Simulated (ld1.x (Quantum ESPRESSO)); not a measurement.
# Pd: generating and testing an RRKJ potential

Task: generate the file, and judge it by its errors in other configurations, its logarithmic derivatives, its ghosts and its cutoff.

The numbers are computed with ld1.x (Quantum ESPRESSO) 7.5 (PBE, scalar-relativistic, spin-unpolarised reference atom).

## (1) The atom and the settings

The settings as typed:

| Item | Value |
| --- | --- |
| element | palladium (Pd, Z = 46) |
| type | norm-conserving RRKJ (Kleinman–Bylander form) |
| frozen core | [Kr] |
| valence charge | 10 |
| reference configuration | 4d10 5s0 5p0 |
| partial waves | 5p (bound, empty): rc 4.15 bohr; 4d (bound): rc 1.15 bohr; 4f channel at 0.4 Ry: rc 3.45 bohr; 5s (bound, empty): rc 2.20 bohr |
| local potential | the s channel |
| core correction | not asked for |

## (2) Generation

Contents of Pd.in:

```
 &input
   title='Pd', zed=46., rel=1, dft='PBE', iswitch=3,
   config='[Kr] 4d10 4f-2 5s0 5p0',
   nld=4, rlderiv=4.50, eminld=-2.0, emaxld=5.0, deld=0.02
 /
 &inputp
   pseudotype=2, tm=.false., rho0=0.005, lloc=0,
   nlcc=.false.,
   file_pseudopw='Pd.UPF', file_wfcaegen='ae.wfc', file_wfcncgen='nc.wfc', file_beta='beta', file_chi='chi'
 /
4
5P  2  1   0.00   0.00  4.15  4.15  0.0
4D  3  2  10.00   0.00  1.15  1.15  0.0
4F  4  3  -2.00   0.40  3.45  3.45  0.0
5S  1  0   0.00   0.00  2.20  2.20  0.0
 &test
   configts(1)='4d10 5s0 5p0'
 /
```

On the command line:

```sh
$ ld1.x < Pd.in > Pd.out
```

Output in Pd.out (without the banner and most projector matrices):

```text
     Program LD1 v.7.5
     --------------------------- All-electron run ----------------------------

     Pd
     scalar relativistic calculation

     atomic number is 46.00
     dft =PBE   lsd =0 sic =0 latt =0  beta=0.20 tr2=1.0E-14
     Exchange-correlation= PBE
                           (   1   4   3   4   0   0   0)
     mesh =1235 r(mesh) =  99.12271 a.u. xmin = -7.00 dx = 0.01250
     1 Ry =  13.60569312 eV, c = 137.03599908

     n l     nl                  e(Ry)          e(Ha)          e(eV)
     1 0     1S 1( 2.00)     -1776.1962      -888.0981    -24166.3802
     2 0     2S 1( 2.00)      -259.3229      -129.6615     -3528.2678
     2 1     2P 1( 6.00)      -232.4914      -116.2457     -3163.2072
     3 0     3S 1( 2.00)       -46.7496       -23.3748      -636.0611
     3 1     3P 1( 6.00)       -37.9302       -18.9651      -516.0664
     4 0     4S 1( 2.00)        -6.2717        -3.1359       -85.3312
     4 1     4P 1( 6.00)        -3.7630        -1.8815       -51.1986
     3 2     3D 1(10.00)       -23.9242       -11.9621      -325.5048
     4 2     4D 1(10.00)        -0.2975        -0.1487        -4.0476
     5 0     5S 1( 0.00)        -0.2441        -0.1221        -3.3218
     5 1     5P 1( 0.00)        -0.0230        -0.0115        -0.3132

     final scf error:  7.7E-16 reached in  27 iterations

     Etot =  -10091.788518 Ry,   -5045.894259 Ha, -137305.777636 eV

     Ekin =   10467.765978 Ry,    5233.882989 Ha,  142421.211579 eV
     Encl =  -24386.667587 Ry,  -12193.333794 Ha, -331797.515482 eV
     Eh   =    4114.946448 Ry,    2057.473224 Ha,   55986.698584 eV
     Exc  =    -287.833356 Ry,    -143.916678 Ha,   -3916.172318 eV

     normalization and overlap integrals

     s(1S/1S) =  1.000000  <r> =   0.0319  <r2> =    0.0014  r(max) =   0.0207
     s(2S/2S) =  1.000000  <r> =   0.1383  <r2> =    0.0226  r(max) =   0.1175
     s(2P/2P) =  1.000000  <r> =   0.1206  <r2> =    0.0178  r(max) =   0.0938
     s(3S/3S) =  1.000000  <r> =   0.3793  <r2> =    0.1646  r(max) =   0.3401
     s(3P/3P) =  1.000000  <r> =   0.3787  <r2> =    0.1666  r(max) =   0.3358
     s(4S/4S) =  1.000000  <r> =   0.9469  <r2> =    1.0171  r(max) =   0.8469
     s(4P/4P) =  1.000000  <r> =   1.0444  <r2> =    1.2533  r(max) =   0.9129
     s(3D/3D) =  1.000000  <r> =   0.3576  <r2> =    0.1526  r(max) =   0.2819
     s(4D/4D) =  1.000000  <r> =   1.5904  <r2> =    3.2563  r(max) =   1.1012
     s(5S/5S) =  1.000000  <r> =   3.4552  <r2> =   14.0373  r(max) =   2.6748
     s(5P/5P) =  1.000000  <r> =   6.4137  <r2> =   52.0723  r(max) =   4.5216

     ------------------------ End of All-electron run ------------------------

     --------------------- Generating NC pseudopotential ---------------------

      Generating local pot.: lloc=0, matching radius rcloc =   2.2000

      Wfc   5P  rcut= 4.143  Estimated cut-off energy=       10.08 Ry
      This function has    0 nodes for 0 < r <    4.143

      Wfc   4D  rcut= 1.158  Estimated cut-off energy=      171.76 Ry
      This function has    0 nodes for 0 < r <    1.158

      Wfc   4F  rcut= 3.478  Estimated cut-off energy=       23.17 Ry
      This function has    0 nodes for 0 < r <    3.478

     ------------------- End of pseudopotential generation -------------------

     [... the all-electron block is printed once more ...]


     Computing logarithmic derivative in   4.49348
     Computing logarithmic derivative in   4.49348
     Computing the partial wave expansion
       no projector for channel:   0
     R is outside the sphere for l=    1 j= 0.00
     R is outside the sphere for l=    2 j= 0.00
     R is outside the sphere for l=    3 j= 0.00

     ---------------------- Testing the pseudopotential ----------------------

     Pd
     scalar relativistic calculation

     atomic number is 46.00   valence charge is 10.00
     dft =PBE   lsd =0 sic =0 latt =0  beta=0.20 tr2=1.0E-14
     mesh =1235 r(mesh) =  99.12271 xmin = -7.00 dx = 0.01250

     n l     nl             e AE (Ry)        e PS (Ry)    De AE-PS (Ry)
     3 2     4D   1(10.00)       -0.29749       -0.29749        0.00000
     1 0     5S   1( 0.00)       -0.24415       -0.24415        0.00000
     2 1     5P   1( 0.00)       -0.02302       -0.02302        0.00000

     eps = 1.9E-16  iter =  4

     Etot =  -10091.788518 Ry,   -5045.894259 Ha, -137305.777636 eV
     Etotps =   -58.061540 Ry,     -29.030770 Ha,    -789.967490 eV

     Ekin =      56.326671 Ry,      28.163335 Ha,     766.363394 eV
     Encl =     -96.144508 Ry,     -48.072254 Ha,   -1308.112678 eV
     Ehrt =      58.046410 Ry,      29.023205 Ha,     789.761639 eV
     Ecxc =      -9.971051 Ry,      -4.985525 Ha,    -135.663058 eV
     Epseu=     -66.319061 Ry,     -33.159530 Ha,    -902.316788 eV

     ---------------------- End of pseudopotential test ----------------------
```

Wall time 1.2 s (1 thread of Neoverse-V2, shared host). (Generation and the later configuration tests together.)

Partial waves on a coarse radial grid (AE all-electron, PS pseudo):

```
r (bohr)    4d AE   4d PS
   0.208  -0.4087  0.0304
   0.415  -0.0867  0.2062
   0.622   0.4300  0.5106
   0.830   0.7352  0.7578
   1.038   0.8366  0.8392
   1.245   0.8227  0.8227
   1.453   0.7582  0.7582
   1.660   0.6782  0.6782
   1.868   0.5976  0.5976
   2.075   0.5233  0.5233
   2.282   0.4571  0.4571
   2.490   0.3987  0.3987
   2.698   0.3479  0.3479
   2.905   0.3040  0.3040
   3.113   0.2658  0.2658
   3.320   0.2329  0.2329
   3.528   0.2042  0.2042
   3.735   0.1794  0.1794
   3.943   0.1577  0.1577
   4.150   0.1389  0.1389
   4.358   0.1223  0.1223
   4.565   0.1080  0.1080
   4.773   0.0953  0.0953
   4.980   0.0842  0.0842
   5.188   0.0744  0.0744
   5.395   0.0658  0.0658
```

## (3) Configuration tests

Contents of Pd.test.in:

```
 &input
   title='Pd', zed=46., rel=1, dft='PBE', iswitch=2,
   config='[Kr] 4d10 4f-2 5s0 5p0'
 /
 &test
   file_pseudo='Pd.UPF', nconf=8,
   configts(1)='4d10 5s0 5p0',
   configts(2)='4d9 5s0 5p0',
   configts(3)='4d8 5s0 5p0',
   configts(4)='4d7 5s0 5p0',
   configts(5)='4d6 5s0 5p0',
   configts(6)='4d9 5s1 5p0',
   configts(7)='4d9.5 5s0 5p0',
   configts(8)='4d9 5s0 5p1'
 /
```

On the command line:

```sh
$ ld1.x < Pd.test.in > Pd.test.out
```

Pd.test.out, the pseudopotential blocks:

```text
     ---------------------- Testing the pseudopotential ----------------------

     Pd
     scalar relativistic calculation

     atomic number is 46.00   valence charge is 10.00
     dft =PBE   lsd =0 sic =0 latt =0  beta=0.20 tr2=1.0E-14
     mesh =1235 r(mesh) =  99.12271 xmin = -7.00 dx = 0.01250

     n l     nl             e AE (Ry)        e PS (Ry)    De AE-PS (Ry)
     3 2     4D   1(10.00)       -0.29749       -0.29749        0.00000
     1 0     5S   1( 0.00)       -0.24415       -0.24415        0.00000
     2 1     5P   1( 0.00)       -0.02302       -0.02302        0.00000

     eps = 7.8E-15  iter = 15

     Etot =  -10091.788518 Ry,   -5045.894259 Ha, -137305.777636 eV
     Etotps =   -58.061541 Ry,     -29.030770 Ha,    -789.967504 eV

     Ekin =      56.326670 Ry,      28.163335 Ha,     766.363388 eV
     Encl =     -96.144509 Ry,     -48.072254 Ha,   -1308.112683 eV
     Ehrt =      58.046410 Ry,      29.023205 Ha,     789.761647 eV
     Ecxc =      -9.971051 Ry,      -4.985525 Ha,    -135.663059 eV
     Epseu=     -66.319061 Ry,     -33.159531 Ha,    -902.316797 eV

     ---------------------- End of pseudopotential test ----------------------

     ---------------------- Testing the pseudopotential ----------------------

     Pd
     scalar relativistic calculation

     atomic number is 46.00   valence charge is 10.00
     dft =PBE   lsd =0 sic =0 latt =0  beta=0.20 tr2=1.0E-14
     mesh =1235 r(mesh) =  99.12271 xmin = -7.00 dx = 0.01250

     n l     nl             e AE (Ry)        e PS (Ry)    De AE-PS (Ry)
     3 2     4D   1( 9.00)       -1.07411       -1.08382        0.00971  !
     1 0     5S   1( 0.00)       -0.81158       -0.80864       -0.00294
     2 1     5P   1( 0.00)       -0.45944       -0.45717       -0.00227

     eps = 4.7E-16  iter = 12

     Etot =  -10091.118567 Ry,   -5045.559283 Ha, -137296.662487 eV
     Etotps =   -57.387893 Ry,     -28.693946 Ha,    -780.802057 eV
     dEtot_ae =       0.669951 Ry
     dEtot_ps =       0.673648 Ry,   Delta E=      -0.003697 Ry

     Ekin =      54.971296 Ry,      27.485648 Ha,     747.922585 eV
     Encl =     -88.466191 Ry,     -44.233096 Ha,   -1203.643852 eV
     Ehrt =      50.388232 Ry,      25.194116 Ha,     685.566828 eV
     Ecxc =      -9.302453 Ry,      -4.651227 Ha,    -126.566325 eV
     Epseu=     -64.978777 Ry,     -32.489388 Ha,    -884.081293 eV

     ---------------------- End of pseudopotential test ----------------------

     ---------------------- Testing the pseudopotential ----------------------

     Pd
     scalar relativistic calculation

     atomic number is 46.00   valence charge is 10.00
     dft =PBE   lsd =0 sic =0 latt =0  beta=0.20 tr2=1.0E-14
     mesh =1235 r(mesh) =  99.12271 xmin = -7.00 dx = 0.01250

     n l     nl             e AE (Ry)        e PS (Ry)    De AE-PS (Ry)
     3 2     4D   1( 8.00)       -2.00839       -2.04174        0.03335  !
     1 0     5S   1( 0.00)       -1.48819       -1.48552       -0.00266
     2 1     5P   1( 0.00)       -1.03472       -1.03232       -0.00240

     eps = 6.4E-15  iter = 11

     Etot =  -10089.588436 Ry,   -5044.794218 Ha, -137275.843995 eV
     Etotps =   -55.837207 Ry,     -27.918603 Ha,    -759.703899 eV
     dEtot_ae =       2.200082 Ry
     dEtot_ps =       2.224334 Ry,   Delta E=      -0.024252 Ry

     Ekin =      52.435694 Ry,      26.217847 Ha,     713.423955 eV
     Encl =     -79.691552 Ry,     -39.845776 Ha,   -1084.258797 eV
     Ehrt =      41.990727 Ry,      20.995364 Ha,     571.312948 eV
     Ecxc =      -8.426508 Ry,      -4.213254 Ha,    -114.648485 eV
     Epseu=     -62.145567 Ry,     -31.072784 Ha,    -845.533520 eV

     ---------------------- End of pseudopotential test ----------------------

     ---------------------- Testing the pseudopotential ----------------------

     Pd
     scalar relativistic calculation

     atomic number is 46.00   valence charge is 10.00
     dft =PBE   lsd =0 sic =0 latt =0  beta=0.20 tr2=1.0E-14
     mesh =1235 r(mesh) =  99.12271 xmin = -7.00 dx = 0.01250

     n l     nl             e AE (Ry)        e PS (Ry)    De AE-PS (Ry)
     3 2     4D   1( 7.00)       -3.06040       -3.12709        0.06669  !
     1 0     5S   1( 0.00)       -2.24747       -2.25210        0.00463
     2 1     5P   1( 0.00)       -1.70442       -1.70797        0.00355

     eps = 4.3E-15  iter = 10

     Etot =  -10087.063043 Ry,   -5043.531521 Ha, -137241.484272 eV
     Etotps =   -53.262052 Ry,     -26.631026 Ha,    -724.667139 eV
     dEtot_ae =       4.725475 Ry
     dEtot_ps =       4.799488 Ry,   Delta E=      -0.074013 Ry

     Ekin =      48.776910 Ry,      24.388455 Ha,     663.643665 eV
     Encl =     -70.320551 Ry,     -35.160276 Ha,    -956.759838 eV
     Ehrt =      33.550840 Ry,      16.775420 Ha,     456.482430 eV
     Ecxc =      -7.407455 Ry,      -3.703728 Ha,    -100.783562 eV
     Epseu=     -57.861796 Ry,     -28.930898 Ha,    -787.249834 eV

     ---------------------- End of pseudopotential test ----------------------

     ---------------------- Testing the pseudopotential ----------------------

     Pd
     scalar relativistic calculation

     atomic number is 46.00   valence charge is 10.00
     dft =PBE   lsd =0 sic =0 latt =0  beta=0.20 tr2=1.0E-14
     mesh =1235 r(mesh) =  99.12271 xmin = -7.00 dx = 0.01250

     n l     nl             e AE (Ry)        e PS (Ry)    De AE-PS (Ry)
     3 2     4D   1( 6.00)       -4.20893       -4.31069        0.10176  !
     1 0     5S   1( 0.00)       -3.07584       -3.09821        0.02237  !
     2 1     5P   1( 0.00)       -2.45090       -2.46836        0.01746  !

     eps = 3.5E-15  iter =  9

     Etot =  -10083.436205 Ry,   -5041.718103 Ha, -137192.138636 eV
     Etotps =   -49.550333 Ry,     -24.775167 Ha,    -674.166629 eV
     dEtot_ae =       8.352312 Ry
     dEtot_ps =       8.511207 Ry,   Delta E=      -0.158895 Ry

     Ekin =      44.096967 Ry,      22.048484 Ha,     599.969804 eV
     Encl =     -60.607640 Ry,     -30.303820 Ha,    -824.608945 eV
     Ehrt =      25.529069 Ry,      12.764535 Ha,     347.340684 eV
     Ecxc =      -6.294783 Ry,      -3.147392 Ha,     -85.644888 eV
     Epseu=     -52.273947 Ry,     -26.136974 Ha,    -711.223283 eV

     ---------------------- End of pseudopotential test ----------------------

     ---------------------- Testing the pseudopotential ----------------------

     Pd
     scalar relativistic calculation

     atomic number is 46.00   valence charge is 10.00
     dft =PBE   lsd =0 sic =0 latt =0  beta=0.20 tr2=1.0E-14
     mesh =1235 r(mesh) =  99.12271 xmin = -7.00 dx = 0.01250

     n l     nl             e AE (Ry)        e PS (Ry)    De AE-PS (Ry)
     3 2     4D   1( 9.00)       -0.49149       -0.50289        0.01140  !
     1 0     5S   1( 1.00)       -0.32005       -0.31805       -0.00199
     2 1     5P   1( 0.00)       -0.05823       -0.05706       -0.00117

     eps = 7.3E-15  iter = 20

     Etot =  -10091.678207 Ry,   -5045.839103 Ha, -137304.276774 eV
     Etotps =   -57.945309 Ry,     -28.972654 Ha,    -788.386091 eV
     dEtot_ae =       0.110311 Ry
     dEtot_ps =       0.116232 Ry,   Delta E=      -0.005920 Ry

     Ekin =      54.177289 Ry,      27.088645 Ha,     737.119573 eV
     Encl =     -94.717894 Ry,     -47.358947 Ha,   -1288.702593 eV
     Ehrt =      55.960381 Ry,      27.980190 Ha,     761.379770 eV
     Ecxc =      -9.641022 Ry,      -4.820511 Ha,    -131.172792 eV
     Epseu=     -63.724063 Ry,     -31.862032 Ha,    -867.010050 eV

     ---------------------- End of pseudopotential test ----------------------

     ---------------------- Testing the pseudopotential ----------------------

     Pd
     scalar relativistic calculation

     atomic number is 46.00   valence charge is 10.00
     dft =PBE   lsd =0 sic =0 latt =0  beta=0.20 tr2=1.0E-14
     mesh =1235 r(mesh) =  99.12271 xmin = -7.00 dx = 0.01250

     n l     nl             e AE (Ry)        e PS (Ry)    De AE-PS (Ry)
     3 2     4D   1( 9.50)       -0.66208       -0.66520        0.00311
     1 0     5S   1( 0.00)       -0.51149       -0.50989       -0.00160
     2 1     5P   1( 0.00)       -0.21806       -0.21699       -0.00107

     eps = 1.7E-16  iter = 14

     Etot =  -10091.550850 Ry,   -5045.775425 Ha, -137302.543995 eV
     Etotps =   -57.823242 Ry,     -28.911621 Ha,    -786.725281 eV
     dEtot_ae =       0.237668 Ry
     dEtot_ps =       0.238299 Ry,   Delta E=      -0.000631 Ry

     Ekin =      55.797037 Ry,      27.898518 Ha,     759.157362 eV
     Encl =     -92.492038 Ry,     -46.246019 Ha,   -1258.418280 eV
     Ehrt =      54.370569 Ry,      27.185285 Ha,     739.749279 eV
     Ecxc =      -9.667853 Ry,      -4.833927 Ha,    -131.537844 eV
     Epseu=     -65.830957 Ry,     -32.915478 Ha,    -895.675797 eV

     ---------------------- End of pseudopotential test ----------------------

     ---------------------- Testing the pseudopotential ----------------------

     Pd
     scalar relativistic calculation

     atomic number is 46.00   valence charge is 10.00
     dft =PBE   lsd =0 sic =0 latt =0  beta=0.20 tr2=1.0E-14
     mesh =1235 r(mesh) =  99.12271 xmin = -7.00 dx = 0.01250

     n l     nl             e AE (Ry)        e PS (Ry)    De AE-PS (Ry)
     3 2     4D   1( 9.00)       -0.62724       -0.63923        0.01199  !
     1 0     5S   1( 0.00)       -0.41275       -0.41110       -0.00165
     2 1     5P   1( 1.00)       -0.12492       -0.12416       -0.00075

     eps = 9.0E-16  iter = 14

     Etot =  -10091.403492 Ry,   -5045.701746 Ha, -137300.539090 eV
     Etotps =   -57.671354 Ry,     -28.835677 Ha,    -784.658739 eV
     dEtot_ae =       0.385026 Ry
     dEtot_ps =       0.390187 Ry,   Delta E=      -0.005161 Ry

     Ekin =      54.800860 Ry,      27.400430 Ha,     745.603680 eV
     Encl =     -93.118241 Ry,     -46.559121 Ha,   -1266.938217 eV
     Ehrt =      54.609509 Ry,      27.304754 Ha,     743.000218 eV
     Ecxc =      -9.514062 Ry,      -4.757031 Ha,    -129.445413 eV
     Epseu=     -64.449418 Ry,     -32.224709 Ha,    -876.879008 eV

     ---------------------- End of pseudopotential test ----------------------
```

The tests as a table, with energies relative to 4d10 5s0 5p0.

```csv
valence configuration,charge,ΔE all-electron (eV),error AE − PS (meV)
4d9 5s0 5p0,+1,9.115,-50
4d8 5s0 5p0,+2,29.934,-330
4d7 5s0 5p0,+3,64.293,-1007
4d6 5s0 5p0,+4,113.639,-2162
4d9 5s1 5p0,0,1.501,-81
4d9.5 5s0 5p0,+0.5,3.234,-8.6
4d9 5s0 5p1,0,5.239,-70
```

## (4) Logarithmic derivatives

Taken from the files of the generation run. The phase is arctan(r·u′/u) with u = r·R, unwrapped, with energies in Ry. A pole is an energy at which the radial function vanishes at the test radius. The pseudo phase is shifted by a multiple of π to meet the all-electron one at the reference energy. Levels narrower than the energy grid can be missing from the poles. The last column is the largest difference on the grid between −1 and +1 Ry.

| channel | radius (bohr) | reference (Ry) | poles AE | poles PS | window around the reference with phases within 0.05 rad (Ry) | largest difference near zero (rad) |
| --- | --- | --- | --- | --- | --- | --- |
| s | 4.49 | -0.24 | -0.01, 2.32 | -0.01, 2.20 | below 0.8 | 0.075 |
| p | 4.49 | -0.02 | 0.51, 2.97 | 0.50, 2.80 | below 1.2 | 0.007 |
| d | 4.49 | -0.30 | -0.28, 1.46, 4.23 | -0.28, 1.55, 4.75 | below 0.4 | 0.097 |
| f | 4.49 | 0.40 | 1.71, 3.58 | 1.74, 4.24 | below 2.2 | 0.004 |

Phases (rad) along the scan:

```
E (Ry)    d AE    d PS    f AE    f PS
 -2.00   1.419   1.419   1.430   1.430
 -1.52   1.398   1.398   1.414   1.414
 -1.04   1.365   1.365   1.392   1.392
 -0.56   1.294   1.294   1.358   1.358
 -0.08  -1.882  -1.881   1.294   1.294
  0.40  -2.447  -2.413   1.125   1.125
  0.88  -4.389  -4.350  -0.131  -0.128
  1.36  -4.683  -4.661  -1.405  -1.400
  1.84  -4.811  -4.779  -1.616  -1.604
  2.32  -5.025  -4.911  -1.879  -1.786
  2.80  -7.028  -5.499  -4.338  -3.344
  3.28  -7.688  -7.503  -4.648  -4.524
  3.76  -7.798  -7.732  -4.744  -4.652
  4.24  -7.855  -7.807  -4.860  -4.713
  4.72  -7.903  -7.851  -5.928  -4.761
```

## (5) Cutoff and ghost test in a Bessel basis

A separate test, outside the generator: the pseudo-atom's Hamiltonian at the reference potential is diagonalised in spherical Bessel functions j_l(qr) that vanish at 20 bohr, with q² up to the cutoff.

All-electron valence levels (Ry): 5p -0.0230, 4d -0.2975, 5s -0.2442. The lowest levels of each channel (Ry) by cutoff; the last column sums, over occupied levels, occupation times the distance from the level at 400 Ry. A positive value at high cutoff is not a bound level.

```
cutoff (Ry)     p #1     d #1    f #1     s #1  Σ f·Δε (mRy)
          8  -0.0225   0.0660  0.1140  -0.2413        3636.3
         21  -0.0225   0.0614  0.1140  -0.2440        3590.2
         40  -0.0225  -0.2556  0.1140  -0.2441         419.6
         70  -0.0225  -0.2939  0.1140  -0.2442          36.3
        110  -0.0225  -0.2966  0.1140  -0.2442           9.6
        160  -0.0225  -0.2975  0.1140  -0.2442           0.9
        200  -0.0225  -0.2975  0.1140  -0.2442           0.3
        400  -0.0225  -0.2976  0.1140  -0.2442           0.0
```

The sum stays within 10 mRy from 110 Ry and within 1 mRy from 160 Ry. The sum leaves out empty levels, which can need more. Ghost test: no level below the all-electron spectrum of its channel (p, d, f, s tested).

## (6) Outcome

```
                                                quantity                       value
               cutoffs for 10 and 1 mRy, occupied levels           110 Ry and 160 Ry
                                            bound ghosts                  none found
                            largest test error (AE − PS)  -2162 meV, for 4d6 5s0 5p0
largest phase difference near zero energy, channels read                   0.097 rad
```

**Reading.** By total energies transferability is poor: the largest error is 2162 meV on 113.6 eV, for 4d6 5s0 5p0. That test lies far up in energy; among those under 40 eV, nearer to bonding, the largest error is 330 meV. The potential is hard: the looser tolerance needs 110 Ry. It is free of bound ghosts as far as tested. 
